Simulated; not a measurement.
# La5N: what a guessed cell relaxes into, part 2 of 2

Where does this trial cell of La5N go when cell and atoms are let free?

DFT PBE, scalar-relativistic, plane waves, PAW.

### Step 4. Relaxation on the finer mesh

The end of the coarse run is made exact in the group found at a tolerance of 0.06 Å and reduced to its primitive cell.

Input file input.yaml:

```yaml
crystal:
  lattice:
    - [0.0, 4.5921753, 4.5921753]
    - [4.5921753, 0.0, 4.5921753]
    - [4.5921753, 4.5921753, 0.0]
  atoms:
    - { symbol: La, position: [0.75, 0.75, 0.75] }
    - { symbol: La, position: [0.1245179412, 0.6264461764, 0.1245179412] }
    - { symbol: La, position: [0.1245179412, 0.1245179412, 0.1245179412] }
    - { symbol: La, position: [0.6264461764, 0.1245179412, 0.1245179412] }
    - { symbol: La, position: [0.1245179412, 0.1245179412, 0.6264461764] }
    - { symbol: "N", position: [0.5, 0.5, 0.5] }
basis:
  ecutwfc: 420
kpoints:
  mp_grid: { grid: [8, 8, 8] }
hamiltonian:
  xc: pbe
scf:
  occupations: { method: gaussian, width: 0.1 }
output:
  forces: true
  stress: true
  eigenvalues: true
relax:
  adjacent_minimum: "off"
  f_tol: 0.01
  max_steps: 80
  cell: { stress_tol: 0.05 }
```

Run with:

```console
> dft run input.yaml --threads 1 --pin off --max-ram 2560MiB --backend cpu --events-out ev --progress --plain --runs-dir out
```

Output:

```text
Warning: RAYON_NUM_THREADS=1 ignored (pool sized by the plan → 1); use --threads N
Engine: dft, aarch64-unknown-linux-gnu
Pseudopotentials: kind: paw
Pseudopotential: La, paw, valence charge 11, recommended cutoff 420 eV (normal), La.paw
Pseudopotential: N, paw, valence charge 5, recommended cutoff 420 eV (normal), N.paw
Functional definition: PBE
  parameter kappa = 0.804
  parameter beta = 0.06672455060314922
  exchange = pbe_x(kappa = kappa, mu = beta*pi^2/3)
  correlation = pbe_c(beta = beta)
Crystal: 6 atoms, lattice volume = 193.680 Å³
Basis set: ecut = 420 eV, 3767 PW (Γ), exchange–correlation on 90×90×90 points (8 copies of the dense FFT grid, shifted against one another)
Bands: 36, of which v1, the nominal top of the filled ones, is band 30 counted from 1 (29 counted from 0)
Symmetry: 24 space group operations
Space group: F-43m (ITA 216), of the structure as read, at distance tolerance 5.8e-5 Å
k-points: 29 of 512 (time reversal used)
Non-local potential: La, projectors of the file, l = 0: 3, l = 1: 2, l = 2: 2, l = 3: 3
Non-local potential: N, projectors of the file, l = 0: 2, l = 1: 2, l = 2: 1
PAW form: soft (Blöchl's): semilocal exchange-correlation on the pseudo side does not see the compensation charge
PAW one-centre angular grid: La, 590 points (default); XC on 64 Gauss nodes
PAW one-centre angular grid: N, 110 points (default); XC on 64 Gauss nodes
Initial density: superposition of atomic densities (neutral atoms: chi_scale 0, normalization atom), corrected by the library's trained network
Initial wavefunctions: pseudopotential atomic-orbital guess
Functional: x = pbe(κ = 0.804, μ = 0.2195149727645171), c = pbe(β = 0.06672455060314922)
SCF iter   1: F=—  HF=-31628.213874 eV  |F-HF|=—  |Δ(HF+E_count)|=         —  Δρ=1.15e-2  dr2=5.49e-1  ethr=1.77e-3  ⟨swp⟩=5.1  Hψ=5052  notcnv=0
preconditioner: auto → Kerker (q_TF=auto, 2.244 Å⁻¹)  [metal: Δε(μ)=0.006 eV  Ē_g=11.216 eV  σ=0.100 eV  W_gap=0.03  n_scr=26 (ndim 8)  ℏωp=18.9 eV  f_vac=0.000  D(μ)=12.46/eV (n_scr^D=136)]
SCF iter   2: F=—  HF=-31628.169394 eV  |F-HF|=—  |Δ(HF+E_count)|=   4.45e-2  Δρ=3.80e-3  dr2=5.63e-2  ethr=9.14e-4  ⟨swp⟩=3.1  Hψ=1585  notcnv=0  defer=1
SCF iter   3: F=—  HF=-31628.168189 eV  |F-HF|=—  |Δ(HF+E_count)|=   1.20e-3  Δρ=1.54e-3  dr2=5.72e-3  ethr=9.39e-5  ⟨swp⟩=2.0  Hψ=1338  notcnv=0  defer=1
SCF iter   4: F=—  HF=-31628.168333 eV  |F-HF|=—  |Δ(HF+E_count)|=   1.44e-4  Δρ=8.04e-4  dr2=2.56e-3  ethr=9.54e-6  ⟨swp⟩=2.1  Hψ=1892  notcnv=0  defer=1
SCF iter   5: F=—  HF=-31628.168227 eV  |F-HF|=—  |Δ(HF+E_count)|=   1.06e-4  Δρ=3.37e-4  dr2=4.66e-4  ethr=4.26e-6  ⟨swp⟩=1.4  Hψ=1085  notcnv=0  defer=1
SCF iter   6: F=—  HF=-31628.168214 eV  |F-HF|=—  |Δ(HF+E_count)|=   1.35e-5  Δρ=2.79e-5  dr2=1.73e-6  ethr=7.76e-7  ⟨swp⟩=2.0  Hψ=1381  notcnv=0  defer=1
SCF iter   7: F=—  HF=-31628.168295 eV  |F-HF|=—  |Δ(HF+E_count)|=   8.16e-5  Δρ=9.18e-6  dr2=2.35e-7  ethr=2.89e-9  ⟨swp⟩=3.2  Hψ=2161  notcnv=0  defer=1
SCF iter   8: F=—  HF=-31628.168296 eV  |F-HF|=—  |Δ(HF+E_count)|=   3.45e-8  Δρ=5.83e-6  dr2=1.14e-7  ethr=1.67e-10  ⟨swp⟩=9.8  Hψ=5304  notcnv=0
SCF iter   9: F=-31628.168296 eV  HF=-31628.168296 eV  |F-HF|=3.64e-12  |Δ(HF+E_count)|=   5.07e-9  Δρ=5.52e-7  dr2=7.11e-10  ethr=1.67e-10  ⟨swp⟩=5.0  Hψ=3310  notcnv=0
SCF 1 converged in 9 iterations: F = -31628.168296 eV  dr2 = 7.11e-10
relax step   1: F+E_penalty+E_count = -31628.16829551 eV  Δ(F+E_penalty+E_count) = +0.000e0 eV  max|allowed force component| = 2.517e-2 eV/Å  Δτ_max = 0.0000 Å  P = -0.118 GPa  Ω = 193.680 Å³  (9 SCF iters, dr2 threshold 1.00e-7 eV, accepted)
Crystal: 6 atoms, lattice volume = 192.974 Å³
Basis set: ecut = 420 eV, 3719 PW (Γ), exchange–correlation on 90×90×90 points (8 copies of the dense FFT grid, shifted against one another)
Initial density: handed on by an earlier stage of this run
Initial wavefunctions: those handed on with the density
iter 1 solved again at ethr=3.13e-5 eV; its pass at ethr=3.10e-3 eV (dr2=1.88e-2 eV) is discarded
SCF iter   1: F=—  HF=-31628.172102 eV  |F-HF|=—  |Δ(HF+E_count)|=         —  Δρ=1.68e-3  dr2=1.97e-2  ethr=3.13e-5  ⟨swp⟩=1.0  Hψ=4829  notcnv=0
preconditioner: auto → Kerker (q_TF=auto, 2.246 Å⁻¹)  [metal: Δε(μ)=0.018 eV  Ē_g=11.204 eV  σ=0.100 eV  W_gap=0.10  n_scr=26 (ndim 8)  ℏωp=18.9 eV  f_vac=0.000  D(μ)=12.49/eV (n_scr^D=136)]
SCF iter   2: F=—  HF=-31628.169906 eV  |F-HF|=—  |Δ(HF+E_count)|=   2.20e-3  Δρ=6.63e-4  dr2=3.75e-3  ethr=3.13e-5  ⟨swp⟩=1.1  Hψ=1048  notcnv=0
SCF iter   3: F=—  HF=-31628.169474 eV  |F-HF|=—  |Δ(HF+E_count)|=   4.32e-4  Δρ=1.66e-4  dr2=7.13e-5  ethr=6.25e-6  ⟨swp⟩=2.0  Hψ=1282  notcnv=0
SCF iter   4: F=—  HF=-31628.169472 eV  |F-HF|=—  |Δ(HF+E_count)|=   1.95e-6  Δρ=4.71e-5  dr2=1.68e-5  ethr=1.19e-7  ⟨swp⟩=2.0  Hψ=1945  notcnv=0
SCF iter   5: F=—  HF=-31628.169546 eV  |F-HF|=—  |Δ(HF+E_count)|=   7.38e-5  Δρ=1.96e-5  dr2=2.83e-6  ethr=2.80e-8  ⟨swp⟩=2.0  Hψ=1276  notcnv=0
SCF iter   6: F=—  HF=-31628.169545 eV  |F-HF|=—  |Δ(HF+E_count)|=   1.43e-7  Δρ=9.14e-6  dr2=4.37e-7  ethr=4.71e-9  ⟨swp⟩=2.1  Hψ=1388  notcnv=0
SCF iter   7: F=—  HF=-31628.169545 eV  |F-HF|=—  |Δ(HF+E_count)|=   3.25e-8  Δρ=4.07e-6  dr2=9.28e-8  ethr=7.28e-10  ⟨swp⟩=1.8  Hψ=1073  notcnv=0
SCF iter   8: F=-31628.169545 eV  HF=-31628.169545 eV  |F-HF|=9.46e-10  |Δ(HF+E_count)|=   9.09e-9  Δρ=4.76e-7  dr2=1.38e-9  ethr=6.60e-11  ⟨swp⟩=7.6  Hψ=4742  notcnv=0
SCF 2 converged in 8 iterations: F = -31628.169545 eV  dr2 = 1.38e-9
relax step   2: F+E_penalty+E_count = -31628.16954537 eV  Δ(F+E_penalty+E_count) = -1.250e-3 eV  max|allowed force component| = 1.144e-2 eV/Å  Δτ_max = 0.0057 Å  P = -0.024 GPa  Ω = 192.974 Å³  energy of the carried Pulay correction = +2.098e-4 eV  (8 SCF iters, dr2 threshold 3.96e-8 eV, accepted)
Crystal: 6 atoms, lattice volume = 192.809 Å³
iter 1 solved again at ethr=1.27e-5 eV; its pass at ethr=3.10e-3 eV (dr2=7.60e-3 eV) is discarded
SCF iter   1: F=—  HF=-31628.171142 eV  |F-HF|=—  |Δ(HF+E_count)|=         —  Δρ=9.60e-4  dr2=8.14e-3  ethr=1.27e-5  ⟨swp⟩=1.2  Hψ=4815  notcnv=0
preconditioner: auto → Kerker (q_TF=auto, 2.246 Å⁻¹)  [metal: Δε(μ)=0.013 eV  Ē_g=11.205 eV  σ=0.100 eV  W_gap=0.07  n_scr=26 (ndim 8)  ℏωp=18.9 eV  f_vac=0.000  D(μ)=12.43/eV (n_scr^D=136)]
SCF iter   2: F=—  HF=-31628.169969 eV  |F-HF|=—  |Δ(HF+E_count)|=   1.17e-3  Δρ=4.43e-4  dr2=1.78e-3  ethr=1.27e-5  ⟨swp⟩=1.9  Hψ=1096  notcnv=0
SCF iter   3: F=—  HF=-31628.169712 eV  |F-HF|=—  |Δ(HF+E_count)|=   2.57e-4  Δρ=8.35e-5  dr2=2.01e-5  ethr=2.96e-6  ⟨swp⟩=2.1  Hψ=1401  notcnv=0
SCF iter   4: F=—  HF=-31628.169709 eV  |F-HF|=—  |Δ(HF+E_count)|=   2.32e-6  Δρ=2.64e-5  dr2=5.86e-6  ethr=3.35e-8  ⟨swp⟩=2.0  Hψ=1801  notcnv=0
SCF iter   5: F=—  HF=-31628.169786 eV  |F-HF|=—  |Δ(HF+E_count)|=   7.64e-5  Δρ=1.06e-5  dr2=1.07e-6  ethr=9.77e-9  ⟨swp⟩=2.1  Hψ=1312  notcnv=0
SCF iter   6: F=—  HF=-31628.169786 eV  |F-HF|=—  |Δ(HF+E_count)|=   1.21e-7  Δρ=3.29e-6  dr2=5.67e-8  ethr=1.79e-9  ⟨swp⟩=2.2  Hψ=1727  notcnv=0
SCF iter   7: F=—  HF=-31628.169786 eV  |F-HF|=—  |Δ(HF+E_count)|=   3.11e-9  Δρ=1.43e-6  dr2=1.23e-8  ethr=1.36e-11  ⟨swp⟩=7.8  Hψ=5172  notcnv=0
SCF iter   8: F=-31628.169786 eV  HF=-31628.169786 eV  |F-HF|=5.42e-10  |Δ(HF+E_count)|=   1.57e-9  Δρ=3.17e-7  dr2=7.15e-10  ethr=1.36e-11  ⟨swp⟩=5.0  Hψ=3387  notcnv=0
SCF 3 converged in 8 iterations: F = -31628.169786 eV  dr2 = 7.15e-10
relax step   3: F+E_penalty+E_count = -31628.16978567 eV  Δ(F+E_penalty+E_count) = -2.403e-4 eV  max|allowed force component| = 9.320e-4 eV/Å  Δτ_max = 0.0048 Å  P = +0.000 GPa  Ω = 192.809 Å³  energy of the carried Pulay correction = +2.589e-4 eV  (8 SCF iters, dr2 threshold 8.17e-9 eV, accepted)
Initial wavefunctions: pseudopotential atomic-orbital guess (no wavefunctions were taken with the density)
iter 1 solved again at ethr=1.90e-7 eV; its pass at ethr=3.10e-3 eV (dr2=1.14e-4 eV) is discarded
SCF iter   1: F=—  HF=-31628.169499 eV  |F-HF|=—  |Δ(HF+E_count)|=         —  Δρ=6.53e-6  dr2=3.81e-8  ethr=1.90e-7  ⟨swp⟩=5.7  Hψ=8676  notcnv=0
eigensolver tolerance schedule: the retry pair's looser diagonalisation over-reported the residual by 3000.47 of it (diagonalisation noise at 0.23 of the residual, at the tolerance the schedule requests for it); recorded, not acted on — ethr = c·dr2/N_el stays at c = 1.0e-1
preconditioner: auto → Kerker (q_TF=auto, 2.246 Å⁻¹)  [metal: Δε(μ)=0.014 eV  Ē_g=11.204 eV  σ=0.100 eV  W_gap=0.08  n_scr=26 (ndim 8)  ℏωp=18.9 eV  f_vac=0.000  D(μ)=12.50/eV (n_scr^D=136)]
SCF iter   2: F=—  HF=-31628.169572 eV  |F-HF|=—  |Δ(HF+E_count)|=   7.28e-5  Δρ=3.26e-6  dr2=7.00e-9  ethr=6.34e-11  ⟨swp⟩=3.6  Hψ=2836  notcnv=0
SCF iter   3: F=—  HF=-31628.169572 eV  |F-HF|=—  |Δ(HF+E_count)|=   1.57e-8  Δρ=8.90e-7  dr2=2.19e-9  ethr=1.17e-11  ⟨swp⟩=2.0  Hψ=1364  notcnv=0
SCF iter   4: F=—  HF=-31628.169572 eV  |F-HF|=—  |Δ(HF+E_count)|=  1.86e-10  Δρ=3.79e-7  dr2=2.66e-10  ethr=3.64e-12  ⟨swp⟩=1.4  Hψ=1063  notcnv=0
iter 5 did not close the SCF: its close was put off for the readings that it lacked (scf_convergence_deferred on its scf_iter line)
SCF iter   5: F=-31628.169572 eV  HF=-31628.169572 eV  |F-HF|=0.00e0  |Δ(HF+E_count)|=  1.31e-10  Δρ=4.83e-8  dr2=1.20e-11  ethr=1.00e-12  ⟨swp⟩=1.9  Hψ=1206  notcnv=0
SCF iter   6: F=-31628.169572 eV  HF=-31628.169572 eV  |F-HF|=2.55e-11  |Δ(HF+E_count)|=  1.82e-11  Δρ=1.79e-8  dr2=1.34e-12  ethr=1.00e-12  ⟨swp⟩=4.1  Hψ=4044  notcnv=0
SCF 4 converged in 6 iterations: F = -31628.169572 eV  dr2 = 1.34e-12
relax step   4: F+E_penalty+E_count = -31628.16957155 eV  Δ(F+E_penalty+E_count) = +2.141e-4 eV  max|allowed force component| = 9.098e-4 eV/Å  Δτ_max = 0.0000 Å  P = -0.001 GPa  Ω = 192.809 Å³  stress off target by 1.46e-3 GPa  SCF on the basis re-selected at this cell (its energy is not comparable with the rows above)  (6 SCF iters)
basis re-selected at this cell: Δ(F+E_penalty+E_count) = +2.141e-4 eV, ΔP = -0.002 GPa vs the last step (what re-selecting the basis moved, of the pressure what is left beyond the Pulay correction that the steps carried, after the strain that the cell walked since its last selection, with what the two solves' SCF thresholds leave and, on support functions, any second-order correction that the steps lacked; it is no measure of the basis error at this ecutwfc). This SCF's stress stands 1.46e-3 GPa from its target on what of the cell is left free (relax.cell.stress_tol is 5.00e-2 GPa) and its largest allowed force component is 9.10e-4 eV/Å (relax.f_tol is 1.00e-2 eV/Å): within both
SCF converged after 6 iterations
Free energy (F): -31628.169572 eV
Harris-Foulkes:  -31628.169572 eV  (|F-HF|=2.55e-11)
Internal energy: -31628.107050 eV  (E = F + TS)
E sigma→0 (E₀):  -31628.138311 eV
Entropy (-TS):   -0.062522 eV (-10.420 meV/atom)
Fermi energy:    10.565064 eV
--- Per-component energies (eV) ---
  E_band       = -224.069424
  E_kinetic    = 1095.846276
  E_local      = -2028.005626  (includes V_loc(G=0)·N_el)
  E_nonlocal   = 522.677461
  E_hartree    = 665.656124
  E_xc         = -756.661013
  E_vxc        = -814.375852  (∫ρ·V_xc dr)
  E_paw        = -27206.372441  (= ΣΔE_a)
  E_vpaw       = -331.523984  (= ΣTr[D̂ρ^β])
  E_aug_tail   = 0.000076  (compensation charges beyond the density's cutoff)
  E_ewald      = -3921.247906
  E_smearing   = -0.062522  (= −TS)
  E_closure    = 0.000000  (closes the sum)
  Σ components = -31628.169572   (vs F -31628.169572, Δ=0.00e0)
--- Forces (eV/Å), atoms counted from 1 ---
  atom   1  La     0.00000000    -0.00000000    -0.00000000
  atom   2  La    -0.00090980     0.00090980    -0.00090980
  atom   3  La     0.00090980     0.00090980     0.00090980
  atom   4  La     0.00090980    -0.00090980    -0.00090980
  atom   5  La    -0.00090980    -0.00090980     0.00090980
  atom   6  N     -0.00000000     0.00000000    -0.00000000
  max |Σ_I F_I| component: 1.01e-16 eV/Å
--- Stress (GPa, compression-positive) ---
       -0.001458      -0.000000      -0.000000
       -0.000000      -0.001458       0.000000
       -0.000000       0.000000      -0.001458
  P = ⅓ Tr σ = -0.0015 GPa (-0.015 kbar)
--- Band table (eV; the first three rows and the last of 29) ---
  k-point 0: bands = ["-22.4252", "-22.2594", "-21.7442", "-21.7442", "-21.7442", "-8.0036", "-6.7822", "-6.7822", "-6.7822", "-6.1918", "-6.1918", "-5.9297", "-5.9297", "-5.9297", "-4.9169", "-4.9169", "-4.9169", "-4.4753", "-4.4753", "-4.4753", "-1.1091", "7.9452", "8.5981", "8.8348", "8.8348", "8.8348", "9.3011", "9.3011", "9.3011", "10.3404", "10.3404", "11.3475", "11.3475", "11.3475", "11.8757", "11.9074"]
  k-point 1: bands = ["-22.4128", "-22.2564", "-21.7631", "-21.7444", "-21.7444", "-7.9352", "-6.7524", "-6.7520", "-6.7520", "-6.1985", "-6.1985", "-5.9401", "-5.9004", "-5.9004", "-4.9707", "-4.9707", "-4.9166", "-4.6169", "-4.4939", "-4.4939", "-1.1050", "8.0711", "8.4499", "8.8751", "8.8751", "9.0896", "9.4128", "9.4128", "9.4988", "10.4105", "10.4105", "11.1610", "11.1767", "11.1767", "11.7743", "11.8849"]
  k-point 2: bands = ["-22.3823", "-22.2451", "-21.8131", "-21.7448", "-21.7448", "-7.7595", "-6.6845", "-6.6845", "-6.6501", "-6.1798", "-6.1798", "-5.9657", "-5.8384", "-5.8384", "-5.1315", "-5.1315", "-4.9947", "-4.9161", "-4.5282", "-4.5282", "-1.0961", "8.2443", "8.5186", "8.9962", "8.9962", "9.5024", "9.6604", "9.6604", "9.9177", "10.5664", "10.5664", "10.8528", "10.9623", "10.9623", "11.5253", "11.7457"]
  k-point 28: bands = ["-22.3348", "-22.0856", "-22.0392", "-21.7466", "-21.7450", "-6.8999", "-6.8484", "-6.4657", "-6.2712", "-6.1948", "-6.1565", "-6.0207", "-5.7506", "-5.6887", "-5.6288", "-5.5355", "-5.2167", "-5.1954", "-4.8220", "-4.8170", "-1.0799", "8.8865", "9.2381", "9.3380", "9.7372", "9.9242", "9.9467", "10.2042", "10.4386", "10.4505", "10.4524", "10.7087", "10.8695", "11.0212", "11.3670", "11.5428"]
--- Relaxed structure (3 steps of the walk, 3 accepted, 1 SCFs on fresh bases) ---
  F+E_penalty+E_count = -31628.16957155 eV   max|allowed force component| = 9.098e-4 eV/Å   (the final SCF, on the basis selected at the relaxed cell)
  cell:  # Å, volume = 192.8087 Å³
    - [-3.3119918213821335e-34, 4.5852767212693974, 4.5852767212693974]
    - [4.5852767212693974, 1.1974124277304632e-33, 4.5852767212693974]
    - [4.5852767212693974, 4.5852767212693974, -1.9362413725003245e-33]
  atoms:
    - { symbol: La, position: [0.7499999999999999, 0.7499999999999999, 0.7499999999999999] }
    - { symbol: La, position: [0.12385601961775666, 0.6284319411467301, 0.12385601961775666] }
    - { symbol: La, position: [0.12385601961775666, 0.12385601961775666, 0.12385601961775666] }
    - { symbol: La, position: [0.6284319411467301, 0.12385601961775666, 0.12385601961775666] }
    - { symbol: La, position: [0.12385601961775666, 0.12385601961775666, 0.6284319411467301] }
    - { symbol: N, position: [0.49999999999999994, 0.49999999999999994, 0.49999999999999994] }
```

Wall time 97 s (1 thread of Arm Neoverse V1, shared host); peak memory 0.49 GiB.

Relaxation path:

| step | energy from step 1 (eV/cell) | largest force component (eV/Å) | pressure (GPa) | volume (Å³) |
| --- | --- | --- | --- | --- |
| 1 | 0.0000 | 0.0252 | -0.12 | 193.68 |
| 2 | -0.0012 | 0.0114 | -0.02 | 192.97 |
| 3 | -0.0015 | 0.0009 | 0.00 | 192.81 |
| 4 | -0.0013 | 0.0009 | 0.00 | 192.81 |

Step 1 is the start. Step 4 repeats the geometry before it on a plane-wave basis chosen anew for that cell, so its energy need not be comparable with the rows above.

Lengths and angles in the start's conventional setting:

|  | before | after | change |
| --- | --- | --- | --- |
| a (Å) | 9.184 | 9.171 | -0.2 % |
| b (Å) | 9.184 | 9.171 | -0.2 % |
| c (Å) | 9.184 | 9.171 | -0.2 % |
| volume (Å³/atom) | 32.28 | 32.13 | -0.4 % |
| shortest distance (Å) | 3.235 | 3.213 | -0.7 % |
| space group (0.01 Å) | F-43m | F-43m | same |

Forces and stress were held to the start's 24 operations: a distortion of lower symmetry was not tested.

### Step 5. A further run, with the input changed

Input file input.yaml:

```yaml
crystal:
  lattice:
    - [0.0, 4.5852767213, 4.5852767213]
    - [4.5852767213, 0.0, 4.5852767213]
    - [4.5852767213, 4.5852767213, 0.0]
  atoms:
    - { symbol: La, position: [0.75, 0.75, 0.75] }
    - { symbol: La, position: [0.1238560196, 0.6284319411, 0.1238560196] }
    - { symbol: La, position: [0.1238560196, 0.1238560196, 0.1238560196] }
    - { symbol: La, position: [0.6284319411, 0.1238560196, 0.1238560196] }
    - { symbol: La, position: [0.1238560196, 0.1238560196, 0.6284319411] }
    - { symbol: "N", position: [0.5, 0.5, 0.5] }
basis:
  ecutwfc: 420
kpoints:
  mp_grid: { grid: [8, 8, 8] }
hamiltonian:
  xc: pbe
  hubbard: { sites: [{ species: La, l: f, u_eff: 2.0 }], double_counting: fll }
scf:
  occupations: { method: gaussian, width: 0.1 }
  convergence: { dr2_threshold: 0.0001 }
output:
  forces: true
  eigenvalues: true
  stress: true
```

Run with:

```console
> dft run input.yaml --threads 1 --pin off --max-ram 2560MiB --backend cpu --events-out ev --progress --plain --runs-dir out
```

Output, shortened:

```text
Warning: scf.convergence.dr2_threshold = 1e-4 eV is looser than this run's default, which is 1e-7 eV or tighter. The error in the forces grows as the threshold's square root, so leave the key out unless less accurate forces are enough
Warning: output.stress: scf.convergence.dr2_threshold = 1e-4 eV is looser than the 6e-10 eV advised for a printed stress (1e-10 eV for each atom of the cell: 6). What an SCF threshold leaves in a stress goes as its square root, and in the free energy as the threshold itself, and one [...]
Warning: RAYON_NUM_THREADS=1 ignored (pool sized by the plan → 1); use --threads N
La: projections on atomic orbitals take those of the free atom [Kr 4d10] 4f0 5s2 5p6 5d1 6s2, of charge +0.00 (hamiltonian.pseudopotentials.projection_atoms); the dataset's partial waves leave at most 1.9e-5 of an orbital's norm unspanned inside its sphere
N: projections on atomic orbitals take those of the free atom [He] 2s2 2p3, of charge +0.00 (hamiltonian.pseudopotentials.projection_atoms); the dataset's partial waves leave at most 9.3e-9 of an orbital's norm unspanned inside its sphere
[...]
[... 1 set-up line as earlier in the session ...]
[...]
[... 2 set-up lines as earlier in the session ...]
k-points: 29 of 512 (time reversal used)
[...]
SCF iter   1: F=—  HF=-31646.875404 eV  |F-HF|=—  |Δ(HF+E_count)|=         —  Δρ=1.46e-1  dr2=1.24e2  ethr=3.10e-3  ⟨swp⟩=5.5  Hψ=5255  notcnv=0
[...]
SCF iter  11: F=-31627.472327 eV  HF=-31627.472410 eV  |F-HF|=8.24e-5  |Δ(HF+E_count)|=   4.34e-8  Δρ=1.59e-4  dr2=8.95e-5  ethr=1.67e-7  ⟨swp⟩=12.2  Hψ=7035  notcnv=0
[...]
SCF converged after 11 iterations
Free energy (F): -31627.472327 eV
[...]
E sigma→0 (E₀):  -31627.442209 eV
Entropy (-TS):   -0.060236 eV (-10.039 meV/atom)
Fermi energy:    10.600645 eV
[...]
--- Forces (eV/Å), atoms counted from 1 ---
  atom   1  La    -0.00000000    -0.00000000     0.00000000
  atom   2  La    -0.01994219     0.01994219    -0.01994219
  atom   3  La     0.01994219     0.01994219     0.01994219
  atom   4  La     0.01994219    -0.01994219    -0.01994219
  atom   5  La    -0.01994219    -0.01994219     0.01994219
  atom   6  N      0.00000000     0.00000000     0.00000000
[...]
--- Stress (GPa, compression-positive) ---
        1.015942       0.000000      -0.000000
        0.000000       1.015942       0.000000
       -0.000000       0.000000       1.015942
  P = ⅓ Tr σ = 1.0159 GPa (10.159 kbar)
--- Band table (eV; the first three rows and the last of 29) ---
[...]
Occupation matrices written to <dir>
```

Run time: 43 s. Hardware: 1 thread of Arm Neoverse V1, shared host; peak memory 0.72 GiB.

### Step 6. Can this result be trusted?

The run converged and reported no error, with warnings (filled band counts differ across k points, force scf threshold loose, stress scf threshold loose). Its log warns: «scf.convergence.dr2_threshold = 1e-4 eV is looser than this run's default, which is 1e-7 eV or tighter. The error in the forces grows as the threshold's square root ...»

In the input, scf.convergence.dr2_threshold is 0.0001. The tolerance lets an unconverged density pass as converged.

The way back: delete scf.convergence.dr2_threshold (the default then holds).

```tsv
run	ending	energy change	pressure (GPa)	gap (eV)	force (eV/Å)	cycles	time
step 4	converged	0	0.0	0.00	0.00	-	97 s
altered	converged	+116.2 meV/atom (U changed: no physical gain or loss)	1.0	0.00	0.03	11	43 s
```

Changing the Hubbard U and convergence setting moves the energy by +116.2 meV/atom, and the pressure goes from 0.0 to 1.0 GPa and the largest force goes from 0.00 to 0.03 eV/Å. The U term adds an energy of its own, so the shift says nothing about which run is better.

### Step 7. What came out

The summary covers parts 1 to 2. Changes of volume or cell count from the first structure of part 1.

```
                                                              quantity                                                                      value
                                symmetry at the end (tolerance 0.05 Å)                                                space group F-43m (No. 216)
                                                     conventional cell  a = 9.171 Å, b = 9.171 Å, c = 9.171 Å, α = 90.00°, β = 90.00°, γ = 90.00°
                                                                volume                                                              32.13 Å³/atom
energy over the elements (uncorrected; H, N, O, F and Cl as molecules)                                                              +1.06 eV/atom
                                                       gap on the mesh                                                               none (metal)
```

In words: The space group F-43m (No. 216) is kept, and the volume per atom grows by 5.0 % from the first guess. With a positive formation energy it can't be a ground state. No finished test with a distortion of lower symmetry is shown, so the end may be a saddle point. Spin-orbit coupling is left out for La.
